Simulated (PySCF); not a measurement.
**Ways to converge the SCF of SeN (quartet)**

Aim: find out which solver settings change the answer for SeN (quartet).

Method: method and basis as typed in the scripts; program: PySCF 2.14.0.

5 further runs of the same task are left out: 5 that didn't finish.

### Step 1. The system as given

SeN (quartet): 2 atoms, charge 0, spin multiplicity 4.

Bond lengths: Se1–N2 2.035 Å.

### Step 2. The base run

input.py

```python
from pyscf import gto, scf, mp

mol = gto.M(
    atom='Se 0 0 0; N 0 0 2.035',
    basis='crenbl',
    ecp={'Se': 'crenbl', 'N': 'crenbl'},
    charge=0,
    spin=3,
    verbose=4,
)
mf = scf.UHF(mol)
mf.kernel()
mp.MP2(mf).kernel()
mf.dip_moment()
print('orbital energies (hartree):', [e[max(0, n-3):n+3].round(4) for e, n in zip(mf.mo_energy, mol.nelec)])
```

Launch:

```sh
$ OMP_NUM_THREADS=1 python input.py
```

The log of this run is left out.

In short: E(SCF) = -140.975329 Eh, 15 cycles, E(MP2) − E(SCF) = -0.35235 Eh, ⟨S²⟩ = 4.005, μ = 0.90 D (of the SCF density).

The bond length is a typed value, not an optimised one. The quartet is typed in the script; nothing here shows that it is the ground state.

### Step 3. Smearing width 0.005 hartree

Edit 1 changes smearing width: none → 0.005 hartree; step after the SCF: mp2 → none.

input.py, as its differences from that of step 2:

```diff
@@ -1,2 +1,2 @@
-from pyscf import gto, scf, mp
+from pyscf import gto, scf
 
@@ -11,4 +11,4 @@
 mf = scf.UHF(mol)
+mf = scf.addons.smearing_(mf, sigma=0.005, method='fermi')
 mf.kernel()
-mp.MP2(mf).kernel()
 mf.dip_moment()
```

Launch:

```sh
$ OMP_NUM_THREADS=1 python input.py
```

What it wrote:

```text
PySCF version 2.14.0

[INPUT] verbose = 4
[INPUT] num. atoms = 2
[INPUT] num. electrons = 21
[INPUT] charge = 0
[INPUT] spin (= nelec alpha-beta = 2S) = 3
[INPUT] symmetry False subgroup None
[INPUT] Mole.unit = angstrom
[INPUT] Symbol           X                Y                Z      unit          X                Y                Z       unit  Magmom
[INPUT]  1 Se     0.000000000000   0.000000000000   0.000000000000 AA    0.000000000000   0.000000000000   0.000000000000 Bohr   0.0
[INPUT]  2 N      0.000000000000   0.000000000000   2.035000000000 AA    0.000000000000   0.000000000000   3.845592663490 Bohr   0.0

nuclear repulsion = 20.8030353187224
number of shells = 18
number of NR pGTOs = 48
number of NR cGTOs = 48
basis = crenbl
ecp = {'Se': 'crenbl', 'N': 'crenbl'}

******** <class 'pyscf.scf.smearing.SmearingUHF'> ********
method = SmearingUHF
initial guess = minao
damping factor = 0
level_shift factor = 0
DIIS = <class 'pyscf.scf.diis.CDIIS'>
diis_start_cycle = 1
diis_space = 8
diis_damp = 0
SCF conv_tol = 1e-09
SCF conv_tol_grad = None
SCF max_cycles = 50
direct_scf = True
direct_scf_tol = 1e-13
number electrons alpha = 12  beta = 9
Set gradient conv threshold to 3.16228e-05
init E= -133.803002212807
    sigma = 0.005  Optimized mu = -0.194598726212  entropy = 2.24934057848
    Total E(T) = -140.594620268418  Free energy = -140.60586697131  E0 = -140.600243619864
cycle= 1 E= -140.594620268418  delta_E= -6.79  |g|= 0.901  |ddm|=  1.6
    sigma = 0.005  Optimized mu = -0.207991954767  entropy = 2.24934057848
    Total E(T) = -139.951584596442  Free energy = -139.962831299334  E0 = -139.957207947888
cycle= 2 E= -139.951584596442  delta_E= 0.643  |g|= 2.41  |ddm|= 0.86
    sigma = 0.005  Optimized mu = -0.152269901965  entropy = 2.24934057848
    Total E(T) = -140.713503686353  Free energy = -140.724750389245  E0 = -140.719127037799
cycle= 3 E= -140.713503686353  delta_E= -0.762  |g|= 0.183  |ddm|= 0.664
    sigma = 0.005  Optimized mu = -0.143561869318  entropy = 2.24934057848
    Total E(T) = -140.717906164176  Free energy = -140.729152867068  E0 = -140.723529515622
cycle= 4 E= -140.717906164176  delta_E= -0.0044  |g|= 0.0128  |ddm|= 0.0614
    sigma = 0.005  Optimized mu = -0.14124037999  entropy = 2.24934057848
    Total E(T) = -140.718026379531  Free energy = -140.729273082423  E0 = -140.723649730977
cycle= 5 E= -140.718026379531  delta_E= -0.00012  |g|= 0.0162  |ddm|= 0.0149
    sigma = 0.005  Optimized mu = -0.140774474753  entropy = 2.24934057848
    Total E(T) = -140.718159745829  Free energy = -140.729406448722  E0 = -140.723783097276
cycle= 6 E= -140.718159745829  delta_E= -0.000133  |g|= 0.0104  |ddm|= 0.0148
    sigma = 0.005  Optimized mu = -0.140384544644  entropy = 2.24934057847
    Total E(T) = -140.718285578881  Free energy = -140.729532281773  E0 = -140.723908930327
cycle= 7 E= -140.718285578881  delta_E= -0.000126  |g|= 0.00587  |ddm|= 0.0214
    sigma = 0.005  Optimized mu = -0.139815144068  entropy = 2.24934057824
    Total E(T) = -140.718346765464  Free energy = -140.729593468355  E0 = -140.72397011691
cycle= 8 E= -140.718346765464  delta_E= -6.12e-05  |g|= 0.00116  |ddm|= 0.026
    sigma = 0.005  Optimized mu = -0.139735104777  entropy = 2.24934053533
    Total E(T) = -140.718347339332  Free energy = -140.729594042008  E0 = -140.72397069067
cycle= 9 E= -140.718347339332  delta_E= -5.74e-07  |g|= 0.000134  |ddm|= 0.00246
    sigma = 0.005  Optimized mu = -0.139743628  entropy = 2.24933315547
    Total E(T) = -140.718347815796  Free energy = -140.729594481573  E0 = -140.723971148685
cycle= 10 E= -140.718347815796  delta_E= -4.76e-07  |g|= 0.000207  |ddm|= 0.00105
    sigma = 0.005  Optimized mu = -0.139744169064  entropy = 2.24932905645
    Total E(T) = -140.718348078041  Free energy = -140.729594723324  E0 = -140.723971400682
cycle= 11 E= -140.718348078041  delta_E= -2.62e-07  |g|= 0.000258  |ddm|= 0.000273
    sigma = 0.005  Optimized mu = -0.13974242645  entropy = 2.2493405722
    Total E(T) = -140.718347341158  Free energy = -140.729594044019  E0 = -140.723970692589
cycle= 12 E= -140.718347341158  delta_E= 7.37e-07  |g|= 9.65e-06  |ddm|= 0.00135
    sigma = 0.005  Optimized mu = -0.139743133361  entropy = 2.24934057844
    Total E(T) = -140.718347340779  Free energy = -140.729594043672  E0 = -140.723970692226
cycle= 13 E= -140.718347340779  delta_E= 3.79e-10  |g|= 1.2e-06  |ddm|= 3.8e-05
    sigma = 0.005  Optimized mu = -0.139743003652  entropy = 2.24934057256
    Total E(T) = -140.718347341155  Free energy = -140.729594044018  E0 = -140.723970692587
Extra cycle  E= -140.718347341155  delta_E= -3.76e-10  |g|= 6.19e-06  |ddm|= 2.89e-05
converged SCF energy = -140.718347341155  <S^2> = 8.8817842e-15  2S+1 = 1
Dipole moment(X, Y, Z, Debye):  0.00000, -0.00000, -2.17212
orbital energies (hartree): [array([-0.4155, -0.1343, -0.1342,  0.0609,  0.4399,  0.5332]), array([-0.8575, -0.4805, -0.4155, -0.4155, -0.1343, -0.1342])]
```

Run time: 0.82 s. Hardware: 1 thread of Arm Neoverse V1, shared host.

Result: E(SCF) = -140.718347 Eh, 13 cycles, ⟨S²⟩ = 0.000, μ = 2.17 D.

Smearing with one chemical potential does not keep the typed spin. The energy is that at the smeared occupations, without the entropy term. Smearing with one chemical potential need not keep the typed spin, and ⟨S²⟩ has no meaning at fractional occupations. Both spins end with the same levels: the smearing has lost the typed open shell.

### Step 4. Second-order solver on

Edit 2 changes second-order solver: off → on.

input.py, as its differences from that of step 2:

```diff
@@ -11,2 +11,3 @@
 mf = scf.UHF(mol)
+mf = mf.newton()
 mf.kernel()
```

Launch:

```sh
$ OMP_NUM_THREADS=1 python input.py
```

What it wrote:

```text
[... 20 set-up lines left out, the same as in an earlier log ...]
******** <class 'pyscf.soscf.newton_ah.SecondOrderUHF'> ********
method = SecondOrderUHF
[... 13 set-up lines left out, the same as in an earlier log ...]
******** <class 'pyscf.scf.uhf.UHF'> Newton solver flags ********
SCF tol = 1e-09
conv_tol_grad = None
max. SCF cycles = 50
[... 2 set-up lines left out, the same as in an earlier log ...]
max_cycle_inner = 12
max_stepsize = 0.05
ah_start_tol = 1e+09
ah_level_shift = 0
ah_conv_tol = 1e-12
ah_lindep = 1e-14
ah_start_cycle = 1
ah_max_cycle = 40
ah_grad_trust_region = 2.5
kf_interval = 4
kf_trust_region = 5
canonicalization = True
Set conv_tol_grad to 3.16228e-05
[... the frontier-level lines of each cycle are left out ...]
[... 1 set-up line left out, the same as in an earlier log ...]
[... 1 set-up line left out, the same as in an earlier log ...]
[... 1 set-up line left out, the same as in an earlier log ...]
Initial guess E= -140.907384334053  |g|= 0.390043
macro= 0  E= -140.973090890445  delta_E= -0.0657066  |g|= 0.108457  3 KF 19 JK
macro= 1  E= -140.975325033711  delta_E= -0.00223414  |g|= 0.00754572  3 KF 10 JK
macro= 2  E= -140.975329032097  delta_E= -3.99839e-06  |g|= 0.000215416  2 KF 10 JK
macro= 3  E= -140.975329032097  delta_E= 2.84217e-14  |g|= 2.29457e-06  1 KF 2 JK
Canonicalize SCF orbitals
macro X = 4  E=-140.975329032097  |g|= 2.29457e-06  total 10 KF 46 JK
converged SCF energy = -140.975329032097  <S^2> = 4.0047025  2S+1 = 4.1253861

******** <class 'pyscf.mp.ump2.UMP2'> ********
nocc = (np.int64(12), np.int64(9)), nmo = (48, 48)
E(UMP2) = -141.327674334228  E_corr = -0.352345302131312
E(SCS-UMP2) = -141.298405307581  E_corr = -0.323076275484037
E_corr(same-spin) = -0.115082408161774
E_corr(oppo-spin) = -0.237262893969538
Dipole moment(X, Y, Z, Debye):  0.00000,  0.00000, -0.89658
orbital energies (hartree): [array([-0.5306, -0.4259, -0.3773,  0.0551,  0.4299,  0.5373]), array([-0.7397, -0.4013, -0.3707, -0.0392,  0.1263,  0.1437])]
```

It took 1.1 s on 1 thread of Arm Neoverse V1, shared host.

This run: E(SCF) = -140.975329 Eh (no change), 4 macro-iterations, E(MP2) − E(SCF) = -0.35235 Eh, ⟨S²⟩ = 4.005, μ = 0.90 D (of the SCF density).

### Step 5. Comparison

```csv
run,E(SCF) (hartree),from base (eV),cycles,"gap, α spin (eV)",SCF dipole (D),after the SCF
base,-140.975329,0,15,11.77,0.90,MP2 correlation -9.588 eV
smearing width 0.005 hartree,-140.718347,not comparable,13,n/a,2.17,n/a
second-order solver on,-140.975329,0.0000,4 macro,11.77,0.90,MP2 correlation -9.588 eV
```

Wall time on 1 thread of Arm Neoverse V1, shared host, start-up included: base 1.1 s; smearing width 0.005 hartree 0.82 s; second-order solver on 1.1 s.

Distance from each run's final energy (log10 hartree) by cycle:

```csv
run,cycle 1,cycle 2,cycle 3,cycle 5,cycle 8,cycle 12
base,-1.2,-1.6,-1.8,-2.3,-2.7,-6.6
smearing width 0.005 hartree,-0.9,-0.1,-2.3,-3.5,-6.2,< -11
second-order solver on,-2.7,-5.4,< -11,done,done,done
```

No change of the SCF energy comes from second-order solver on.
